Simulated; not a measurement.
# BaThO3 (perovskite): an atom of O hops into a vacancy

One O atom is taken out of a 2×1×1 supercell of BaThO3 (perovskite). How high is the barrier for its neighbour O3, 3.25 Å away, to move into the hole?

All numbers below are computed with an electronic-structure code (DFT PBE, scalar-relativistic, plane waves, PAW).

## Step 1: The system as given

The cell holds 9 atoms (Ba2O5Th2): a = 9.186 Å, b = 4.593 Å, c = 4.593 Å, α = 90.00°, β = 90.00°, γ = 90.00°.

The empty site lies at (2.30, 2.30, 0.00) Å, and O3 starts at (0.00, 2.30, 2.30) Å.

Structure file:

```xyz
9
Lattice="9.1857 0.0000 0.0000 0.0000 4.5929 0.0000 0.0000 0.0000 4.5929" Properties=species:S:1:pos:R:3 pbc="T T T"
Ba    0.0000    0.0000    0.0000
Th    2.2964    2.2964    2.2964
O     0.0000    2.2964    2.2964
O     2.2964    0.0000    2.2964
Ba    4.5929    0.0000    0.0000
Th    6.8893    2.2964    2.2964
O     4.5929    2.2964    2.2964
O     6.8893    2.2964    0.0000
O     6.8893    0.0000    2.2964
```

It repeats 2×1×1 times the cell relaxed before (19.377 Å³/atom at 0.00 GPa).

## Step 2: The supercell without the vacancy, for reference

input.yaml

```yaml
crystal:
  lattice:
    - [9.18573797, 0.0, 0.0]
    - [0.0, 4.592868985, 0.0]
    - [0.0, 0.0, 4.592868985]
  atoms:
    - { symbol: Ba, position: [0.0, 0.0, 0.0] }
    - { symbol: Th, position: [0.25, 0.5, 0.5] }
    - { symbol: O, position: [0.0, 0.5, 0.5] }
    - { symbol: O, position: [0.25, 0.5, 0.0] }
    - { symbol: O, position: [0.25, 0.0, 0.5] }
    - { symbol: Ba, position: [0.5, 0.0, 0.0] }
    - { symbol: Th, position: [0.75, 0.5, 0.5] }
    - { symbol: O, position: [0.5, 0.5, 0.5] }
    - { symbol: O, position: [0.75, 0.5, 0.0] }
    - { symbol: O, position: [0.75, 0.0, 0.5] }
basis:
  ecutwfc: 420
  ecutrho_ratio: 4
kpoints:
  mp_grid: { grid: [2, 3, 3] }
hamiltonian:
  xc: pbe
scf:
  occupations: { method: gaussian, width: 0.05 }
output:
  forces: true
  stress: true
  eigenvalues: true
```

Run with:

```console
> dft run input.yaml --threads 8 --pin off --max-ram 12288MiB --backend cpu --events-out ev --progress --plain --runs-dir out
```

The program printed (excerpt; [...] marks lines left out):

```text
Warning: RAYON_NUM_THREADS=8 ignored (pool sized by the plan → 8); use --threads N
[...]
Pseudopotentials: kind: paw
Pseudopotential: Ba, paw, valence charge 10, recommended cutoff 420 eV (normal), Ba.paw
Pseudopotential: Th, paw, valence charge 12, recommended cutoff 420 eV (normal), Th.paw
Pseudopotential: O, paw, valence charge 6, recommended cutoff 420 eV (normal), O.paw
Functional definition: PBE
[...]
Crystal: 10 atoms, lattice volume = 193.768 Å³
Basis set: ecut = 420 eV, 3751 PW (Γ), exchange–correlation on 128×64×64 points (8 copies of the dense FFT grid, shifted against one another)
Bands: 50, of which v1, the nominal top of the filled ones, is band 40 counted from 1 (39 counted from 0)
Symmetry: 32 space group operations
Space group: Pm-3m (ITA 221), of the structure as read, at distance tolerance 5.8e-5 Å
k-points: 6 of 18
[...]
SCF iter   1: F=—  HF=-41788.811522 eV  |F-HF|=—  |Δ(HF+E_count)|=         —  Δρ=2.20e-3  dr2=6.74e-3  ethr=1.77e-3  ⟨swp⟩=16.2  Hψ=2133  notcnv=0
[...]
SCF iter   7: F=-41788.813802 eV  HF=-41788.813802 eV  |F-HF|=7.28e-12  |Δ(HF+E_count)|=   7.50e-8  Δρ=2.36e-6  dr2=1.20e-8  ethr=1.25e-10  ⟨swp⟩=3.0  Hψ=1124  notcnv=0
[...]
SCF converged after 7 iterations
Free energy (F): -41788.813802 eV
[...]
E sigma→0 (E₀):  -41788.813802 eV
Fermi energy:    10.618114 eV
[...]
--- Forces (eV/Å), atoms counted from 1 ---
  atom   1  Ba    -0.00000000     0.00000000     0.00000000
  atom   2  Th     0.00000000     0.00000000     0.00000000
  atom   3  O      0.00000000    -0.00000000     0.00000000
  atom   4  O      0.00000000     0.00000000     0.00000000
  atom   5  O      0.00000000     0.00000000     0.00000000
  atom   6  Ba     0.00000000    -0.00000000     0.00000000
  atom   7  Th     0.00000000     0.00000000     0.00000000
  atom   8  O      0.00000000    -0.00000000     0.00000000
[...]
--- Stress (GPa, compression-positive) ---
        0.026719      -0.000000       0.000000
       -0.000000      -0.053413       0.000000
        0.000000       0.000000      -0.053413
  P = ⅓ Tr σ = -0.0267 GPa (-0.267 kbar)
--- Band table (eV; the first three rows and the last of 6) ---
[...]
```

It took 0.8 s on 8 threads of an Arm CPU, shared host; peak memory 0.62 GiB.

This gives: volume 19.377 Å³/atom, pressure -0.03 GPa, gap on the mesh 3.21 eV.

## Step 3: Relaxing the first end

Changes to input.yaml since step 2:

```diff
@@ -9,3 +9,2 @@
     - { symbol: O, position: [0.0, 0.5, 0.5] }
-    - { symbol: O, position: [0.25, 0.5, 0.0] }
     - { symbol: O, position: [0.25, 0.0, 0.5] }
@@ -29 +28,4 @@
   eigenvalues: true
+relax:
+  f_tol: 0.03
+  max_steps: 30
```

Run with:

```console
> dft run input.yaml --threads 8 --pin off --max-ram 12288MiB --backend cpu --events-out ev --progress --plain --runs-dir out
```

The program printed (excerpt; [...] marks lines left out):

```text
Warning: output.stress: scf.convergence.dr2_threshold = 1e-7 eV (the SCF's general default) is looser than the 9e-10 eV advised for a printed stress (1e-10 eV for each atom of the cell: 9). What an SCF threshold leaves in a stress goes as its square root, and in the free energy as the [...]
Warning: RAYON_NUM_THREADS=8 ignored (pool sized by the plan → 8); use --threads N
[...]
Pseudopotentials: kind: paw
Pseudopotential: Ba, paw, valence charge 10, recommended cutoff 420 eV (normal), Ba.paw
Pseudopotential: Th, paw, valence charge 12, recommended cutoff 420 eV (normal), Th.paw
Pseudopotential: O, paw, valence charge 6, recommended cutoff 420 eV (normal), O.paw
Functional definition: PBE
[...]
Crystal: 9 atoms, lattice volume = 193.768 Å³
Basis set: ecut = 420 eV, 3751 PW (Γ), exchange–correlation on 128×64×64 points (8 copies of the dense FFT grid, shifted against one another)
Bands: 46, of which v1, the nominal top of the filled ones, is band 37 counted from 1 (36 counted from 0)
Symmetry: 8 space group operations
[...]
  atom   5  Ba    -0.01788288     0.00000000     0.00000000
  atom   6  Th    -0.00000000     0.00000000     0.00000000
  atom   7  O     -0.02728992     0.00000000     0.00000000
  atom   8  O      0.00000000     0.00000000     0.00000000
[...]
--- Stress (GPa, compression-positive) ---
       -1.068143       0.000000       0.000000
        0.000000      -1.098310       0.000000
        0.000000       0.000000       0.325663
  P = ⅓ Tr σ = -0.6136 GPa (-6.136 kbar)
--- Band table (eV; the first three rows and the last of 8) ---
[...]
--- Relaxed structure (4 steps of the walk, 3 accepted, 0 SCFs on fresh bases) ---
  F+E_penalty+E_count = -41218.04442606 eV   max|allowed force component| = 2.729e-2 eV/Å
  atoms:
    - { symbol: Ba, position: [-0.006005484354433973, 0.0, 0.0] }
    - { symbol: Th, position: [0.25, 0.5, 0.5] }
    - { symbol: O, position: [0.004461260085908986, 0.5, 0.5] }
    - { symbol: O, position: [0.25, 0.0, 0.5] }
    - { symbol: Ba, position: [0.5060054843544339, 0.0, 0.0] }
    - { symbol: Th, position: [0.7500000000000001, 0.5, 0.5] }
    - { symbol: O, position: [0.4955387399140911, 0.5, 0.5] }
    - { symbol: O, position: [0.7500000000000001, 0.5, 0.0] }
    - { symbol: O, position: [0.7500000000000001, 0.0, 0.5] }
```

Wall time 3.3 s (8 threads of an Arm CPU, shared host); peak memory 0.71 GiB.

Step by step:

```csv
step,energy from step 1 (eV/cell),largest force component (eV/Å)
1,0.0000,1.1876
2x,0.1490,1.7275
3,-0.0718,0.0451
4,-0.0722,0.0273
```

Step 1 is the start. 1 step was tried and not accepted (marked x).

The largest move, 0.06 Å, is shared by several atoms, Ba1 among them.

## Step 4: Relaxing the second end

O3 now sits on the site that was empty.

Changes to input.yaml since step 3:

```diff
@@ -8,3 +8,3 @@
     - { symbol: Th, position: [0.25, 0.5, 0.5] }
-    - { symbol: O, position: [0.0, 0.5, 0.5] }
+    - { symbol: O, position: [0.25, 0.5, 0.0] }
     - { symbol: O, position: [0.25, 0.0, 0.5] }
```

Run with:

```console
> dft run input.yaml --threads 8 --pin off --max-ram 12288MiB --backend cpu --events-out ev --progress --plain --runs-dir out
```

The program printed (excerpt; [...] marks lines left out):

```text
Warning: output.stress: scf.convergence.dr2_threshold = 1e-7 eV (the SCF's general default) is looser than the 9e-10 eV advised for a printed stress (1e-10 eV for each atom of the cell: 9). What an SCF threshold leaves in a stress goes as its square root, and in the free energy as the [...]
Warning: RAYON_NUM_THREADS=8 ignored (pool sized by the plan → 8); use --threads N
[...]
Pseudopotentials: kind: paw
Pseudopotential: Ba, paw, valence charge 10, recommended cutoff 420 eV (normal), Ba.paw
Pseudopotential: Th, paw, valence charge 12, recommended cutoff 420 eV (normal), Th.paw
Pseudopotential: O, paw, valence charge 6, recommended cutoff 420 eV (normal), O.paw
Functional definition: PBE
[...]
Crystal: 9 atoms, lattice volume = 193.768 Å³
Basis set: ecut = 420 eV, 3751 PW (Γ), exchange–correlation on 128×64×64 points (8 copies of the dense FFT grid, shifted against one another)
Bands: 46, of which v1, the nominal top of the filled ones, is band 37 counted from 1 (36 counted from 0)
Symmetry: 16 space group operations
[...]
  atom   6  Th     0.02429898    -0.00000000     0.00000000
  atom   7  O     -0.00000000     0.00000000     0.00000000
  atom   8  O     -0.00931043     0.00000000     0.00000000
[...]
--- Stress (GPa, compression-positive) ---
        0.255198       0.000000       0.000000
        0.000000      -1.491865       0.000000
        0.000000       0.000000      -1.491865
  P = ⅓ Tr σ = -0.9095 GPa (-9.095 kbar)
--- Band table (eV; the first three rows and the last of 6) ---
[...]
--- Relaxed structure (4 steps of the walk, 3 accepted, 0 SCFs on fresh bases) ---
  F+E_penalty+E_count = -41218.07916747 eV   max|allowed force component| = 2.430e-2 eV/Å
  atoms:
    - { symbol: Ba, position: [-3.0425778266038676e-19, -3.185018817506341e-38, 0.0] }
    - { symbol: Th, position: [0.25491596686696977, 0.5, 0.5] }
    - { symbol: O, position: [0.26851796014936735, 0.5, 0.0] }
    - { symbol: O, position: [0.26851796014936735, 2.752766263701908e-36, 0.5] }
    - { symbol: Ba, position: [0.5, -3.185018817506341e-38, 0.0] }
    - { symbol: Th, position: [0.7450840331330303, 0.5, 0.5] }
    - { symbol: O, position: [0.5, 0.5, 0.5] }
    - { symbol: O, position: [0.7314820398506328, 0.5, 0.0] }
    - { symbol: O, position: [0.7314820398506328, -2.6936159142339338e-36, 0.5] }
```

It took 2.6 s on 8 threads of an Arm CPU, shared host; peak memory 0.63 GiB.

Relaxation path:

```csv
step,energy from step 1 (eV/cell),largest force component (eV/Å)
1,0.0000,0.2722
2,-0.0853,0.4491
3x,-0.0601,0.8218
4,-0.0954,0.0243
```

Step 1 is the start. 1 step was tried and not accepted (marked x).

The largest move, 0.17 Å, is shared by several atoms, O3 among them.

## Step 5: Nudged elastic band

crystal.atoms is the relaxed first end and neb.final_atoms the relaxed second end.

input.yaml

```yaml
crystal:
  lattice:
    - [9.18573797, 0.0, 0.0]
    - [0.0, 4.592868985, 0.0]
    - [0.0, 0.0, 4.592868985]
  atoms:
    - { symbol: Ba, position: [-0.0060054844, 0.0, 0.0] }
    - { symbol: Th, position: [0.25, 0.5, 0.5] }
    - { symbol: O, position: [0.0044612601, 0.5, 0.5] }
    - { symbol: O, position: [0.25, 0.0, 0.5] }
    - { symbol: Ba, position: [0.5060054844, 0.0, 0.0] }
    - { symbol: Th, position: [0.75, 0.5, 0.5] }
    - { symbol: O, position: [0.4955387399, 0.5, 0.5] }
    - { symbol: O, position: [0.75, 0.5, 0.0] }
    - { symbol: O, position: [0.75, 0.0, 0.5] }
basis:
  ecutwfc: 420
  ecutrho_ratio: 4
kpoints:
  mp_grid: { grid: [2, 3, 3] }
hamiltonian:
  xc: pbe
scf:
  occupations: { method: gaussian, width: 0.05 }
output:
  forces: true
  stress: false
  eigenvalues: true
neb:
  images: 3
  climbing: immediate
  f_tol: 0.08
  max_iterations: 30
  order_check: false
  final_atoms:
    - { symbol: Ba, position: [0.00175709, 0.0, 0.0] }
    - { symbol: Th, position: [0.25667305, 0.5, 0.5] }
    - { symbol: O, position: [0.27027505, 0.5, 0.0] }
    - { symbol: O, position: [0.27027505, 0.0, 0.5] }
    - { symbol: Ba, position: [0.50175709, 0.0, 0.0] }
    - { symbol: Th, position: [0.74684112, 0.5, 0.5] }
    - { symbol: O, position: [0.50175709, 0.5, 0.5] }
    - { symbol: O, position: [0.73323913, 0.5, 0.0] }
    - { symbol: O, position: [0.73323913, 0.0, 0.5] }
```

Run with:

```console
> dft run input.yaml --threads 8 --pin off --max-ram 12288MiB --backend cpu --events-out ev --progress --plain --runs-dir out
```

The program printed (excerpt; [...] marks lines left out):

```text
Warning: neb: disabling space-group detection — the band's intermediate images generally break the endpoint symmetry, so no spatial operation reduces the k-mesh or symmetrises the density, except that a semilocal band can use its path's symmetry ahead of convergence; time reversal is [...]
Warning: RAYON_NUM_THREADS=8 ignored (pool sized by the plan → 8); use --threads N
[...]
Pseudopotentials: kind: paw
Pseudopotential: Ba, paw, valence charge 10, recommended cutoff 420 eV (normal), Ba.paw
Pseudopotential: Th, paw, valence charge 12, recommended cutoff 420 eV (normal), Th.paw
Pseudopotential: O, paw, valence charge 6, recommended cutoff 420 eV (normal), O.paw
Functional definition: PBE
[...]
parallel-image band execution: 3 concurrent image workers
NEB image 0
Crystal: 9 atoms, lattice volume = 193.768 Å³
Basis set: ecut = 420 eV, 3751 PW (Γ), exchange–correlation on 128×64×64 points (8 copies of the dense FFT grid, shifted against one another)
Bands: 46, of which v1, the nominal top of the filled ones, is band 37 counted from 1 (36 counted from 0)
Symmetry: 1 space group operations
k-points: 10 of 18 (time reversal used)
[...]
SCF iter   1: F=—  HF=-41218.048863 eV  |F-HF|=—  |Δ(HF+E_count)|=         —  Δρ=3.33e-3  dr2=3.03e-2  ethr=1.77e-3  ⟨swp⟩=14.4  Hψ=3024  notcnv=0
[...]
NEB image 4
[...]
NEB end point (image 0): max|allowed force component| = 2.732e-2 eV/Å (the criterion of neb.relax_end_points is 1.600e-2)
NEB end point (image 4): max|allowed force component| = 2.428e-2 eV/Å (the criterion of neb.relax_end_points is 1.600e-2)
NEB image 1
[...]
NEB image 2
[...]
NEB image 3
[...]
SCF iter   3: F=—  HF=-41215.885891 eV  |F-HF|=—  |Δ(HF+E_count)|=   2.57e-3  Δρ=2.68e-3  dr2=1.47e-2  ethr=3.37e-5  ⟨swp⟩=2.6  Hψ=827  notcnv=0  defer=26
```

## Step 6: The output, continued: hop of O into the vacancy

Output, continued (excerpt; [...] marks lines left out):

```text
SCF iter   4: F=—  HF=-41215.883596 eV  |F-HF|=—  |Δ(HF+E_count)|=   2.30e-3  Δρ=4.73e-4  dr2=6.61e-4  ethr=1.99e-5  ⟨swp⟩=2.0  Hψ=733  notcnv=0  defer=26
[...]
NEB iter   1: max|band force component| = 2.188e1 eV/Å  barrier→ = 6.7524 eV  barrier← = 6.7871 eV  CI = image 2  Δτ_max = 0.2000 Å  (51 SCF iters)
[...]
NEB iter   2: max|band force component| = 1.805e1 eV/Å  barrier→ = 5.1326 eV  barrier← = 5.1674 eV  CI = image 2  Δτ_max = 0.1828 Å  (30 SCF iters)
NEB image 1
[...]
NEB image 2
[...]
NEB image 3
[...]
SCF iter   4: F=—  HF=-41217.674720 eV  |F-HF|=—  |Δ(HF+E_count)|=   3.12e-3  Δρ=7.77e-4  dr2=1.37e-3  ethr=2.43e-5  ⟨swp⟩=2.0  Hψ=768  notcnv=0  defer=27
```

## Step 7: The log goes on: hop of O into the vacancy

Output, continued (excerpt; [...] marks lines left out):

```text
SCF iter   5: F=—  HF=-41217.674667 eV  |F-HF|=—  |Δ(HF+E_count)|=   5.27e-5  Δρ=2.13e-4  dr2=1.11e-4  ethr=1.85e-6  ⟨swp⟩=2.0  Hψ=587  notcnv=0  defer=27
[...]
NEB iter   3: max|band force component| = 1.599e1 eV/Å  barrier→ = 4.7628 eV  barrier← = 4.7976 eV  CI = image 2  Δτ_max = 0.1981 Å  (30 SCF iters)
[...]
NEB iter   6: max|band force component| = 5.149e0 eV/Å  barrier→ = 1.5011 eV  barrier← = 1.5358 eV  CI = image 2  Δτ_max = 0.1995 Å  (29 SCF iters)
[...]
NEB iter   9: max|band force component| = 1.840e0 eV/Å  barrier→ = 1.1838 eV  barrier← = 1.2186 eV  CI = image 2  Δτ_max = 0.1577 Å  (27 SCF iters)
[...]
NEB iter  12: max|band force component| = 2.354e-1 eV/Å  barrier→ = 0.9556 eV  barrier← = 0.9903 eV  CI = image 2  Δτ_max = 0.0646 Å  (28 SCF iters)
[...]
      4    4.0637     -0.034741                                 —
  climbing-image geometry (image 2):
  cell:  # Å, volume = 193.7680 Å³
    - [9.18573797, 0.0, 0.0]
    - [0.0, 4.592868985, 0.0]
    - [0.0, 0.0, 4.592868985]
  atoms:
    - { symbol: Ba, position: [-0.005328026180986277, -1.6061180113378664e-8, 0.07286805089805386] }
    - { symbol: Th, position: [0.2626147839310548, 0.4999999943602805, 0.49368670337955933] }
    - { symbol: O, position: [0.0993848022184335, 0.49999999716903193, 0.15325381647621447] }
    - { symbol: O, position: [0.28887074973536675, -1.3351531915375828e-8, 0.43951261853339096] }
    - { symbol: Ba, position: [0.5226451179429507, 1.6114592875853483e-8, -0.01149792334681436] }
    - { symbol: Th, position: [0.7470014676285445, 0.5000000088324568, 0.515772486764746] }
    - { symbol: O, position: [0.506070685914201, 0.49999999898113606, 0.5844218331676785] }
    - { symbol: O, position: [0.7429735106621299, 0.5000000067398035, 0.01736449709914806] }
    - { symbol: O, position: [0.7186738081483051, 7.21541081537104e-9, 0.4846179170280232] }
```

Wall time 94 s (8 threads of an Arm CPU, shared host); peak memory 1.1 GiB.

## Step 8: The band, image by image

The 3 inner images lie between the fixed ends 0 and 4. Energy is taken from image 0, and the path length is the program's own coordinate along the band.

| image | path (Å) | energy (eV) | O3 x y z (Å) | band force (eV/Å) |
| --- | --- | --- | --- | --- |
| 0 | 0.000 | 0.0000 | 0.04 2.30 2.30 | - |
| 1 | 1.025 | 0.2027 | 0.28 2.30 1.49 | 0.058 |
| 2* | 2.050 | 0.9236 | 0.91 2.30 0.70 | 0.069 |
| 3 | 3.057 | -0.0155 | 1.71 2.30 0.13 | 0.079 |
| 4 | 4.064 | -0.0347 | 2.48 2.30 0.00 | - |

The star marks the climbing image.

image, energy (eV) and a bar:
```
        0      0.000 #
        1      0.203 #######
        2      0.924 ##############################
        3     -0.015 #
        4     -0.035
```

How the highest energy settled:

```
iteration  highest image above image 0 (eV)  largest band force (eV/Å)
        1                            6.7524                     21.877
        3                            4.7628                     15.988
        5                            2.1071                      6.759
        7                            1.2447                      3.961
        9                            1.1838                      1.840
       11                            1.0118                      0.780
       13                            0.9371                      0.147
       15                            0.9252                      0.097
       16                            0.9236                      0.079
```

The band as a trajectory file:

```xyz
9
Lattice="9.186 0.000 0.000 0.000 4.593 0.000 0.000 0.000 4.593" Properties=species:S:1:pos:R:3 pbc="T T T" image=0 dE=0.0000
Ba   -0.055    0.000    0.000
Th    2.296    2.296    2.296
O     0.041    2.296    2.296
O     2.296    0.000    2.296
Ba    4.648    0.000    0.000
Th    6.889    2.296    2.296
O     4.552    2.296    2.296
O     6.889    2.296    0.000
O     6.889    0.000    2.296
9
Lattice="9.186 0.000 0.000 0.000 4.593 0.000 0.000 0.000 4.593" Properties=species:S:1:pos:R:3 pbc="T T T" image=1 dE=0.2027
Ba    0.006    0.000    0.299
Th    2.403    2.296    2.220
O     0.280    2.296    1.492
O     2.505    0.000    1.941
Ba    4.728    0.000   -0.055
Th    6.918    2.296    2.338
O     4.640    2.296    2.612
O     6.760    2.296    0.062
O     6.818    0.000    2.296
9
Lattice="9.186 0.000 0.000 0.000 4.593 0.000 0.000 0.000 4.593" Properties=species:S:1:pos:R:3 pbc="T T T" image=2 dE=0.9236
Ba   -0.049    0.000    0.335
Th    2.412    2.296    2.267
O     0.913    2.296    0.704
O     2.653    0.000    2.019
Ba    4.801    0.000   -0.053
Th    6.862    2.296    2.369
O     4.649    2.296    2.684
O     6.825    2.296    0.080
O     6.602    0.000    2.226
9
Lattice="9.186 0.000 0.000 0.000 4.593 0.000 0.000 0.000 4.593" Properties=species:S:1:pos:R:3 pbc="T T T" image=3 dE=-0.0155
Ba    0.080    0.000    0.177
Th    2.301    2.296    2.357
O     1.705    2.296    0.129
O     2.610    0.000    2.166
Ba    4.778    0.000   -0.171
Th    6.844    2.296    2.321
O     4.559    2.296    2.818
O     6.859    2.296    0.048
O     6.543    0.000    2.210
9
Lattice="9.186 0.000 0.000 0.000 4.593 0.000 0.000 0.000 4.593" Properties=species:S:1:pos:R:3 pbc="T T T" image=4 dE=-0.0347
Ba    0.016    0.000    0.000
Th    2.358    2.296    2.296
O     2.483    2.296    0.000
O     2.483    0.000    2.296
Ba    4.609    0.000    0.000
Th    6.860    2.296    2.296
O     4.609    2.296    2.296
O     6.735    2.296    0.000
O     6.735    0.000    2.296
```

## Step 9: What came out

| quantity | value |
| --- | --- |
| relaxation of the first end | 0.07 eV gained, farthest move 0.06 Å (Ba1) |
| relaxation of the second end | 0.10 eV gained, farthest move 0.17 Å (O3) |
| barrier forwards | 0.92 eV |
| barrier backwards | 0.96 eV |
| second end relative to first | -0.035 eV |
| highest image | 2 of 0 to 4, climbing |
| band iterations | 16 |

The top lies 0.92 eV above the first end, or 36 kT at room temperature, which at an assumed attempt frequency of 10^13 s⁻¹ means a rate near 10^-3 s⁻¹. The input switches the test of curvatures off, so the top was not shown to be a first-order saddle. In 9 atoms the vacancy feels its images, and neither cell size nor mesh was tested. The volume was held, and the relaxed vacancy cell stands at -0.6 GPa. The vacancy is neutral; in an ionic crystal a charged one is often the stable form, and its barrier can differ. For elements this heavy, spin–orbit coupling would shift levels and gaps; it isn't included here. The k-mesh is coarse, so small energy differences aren't converged.
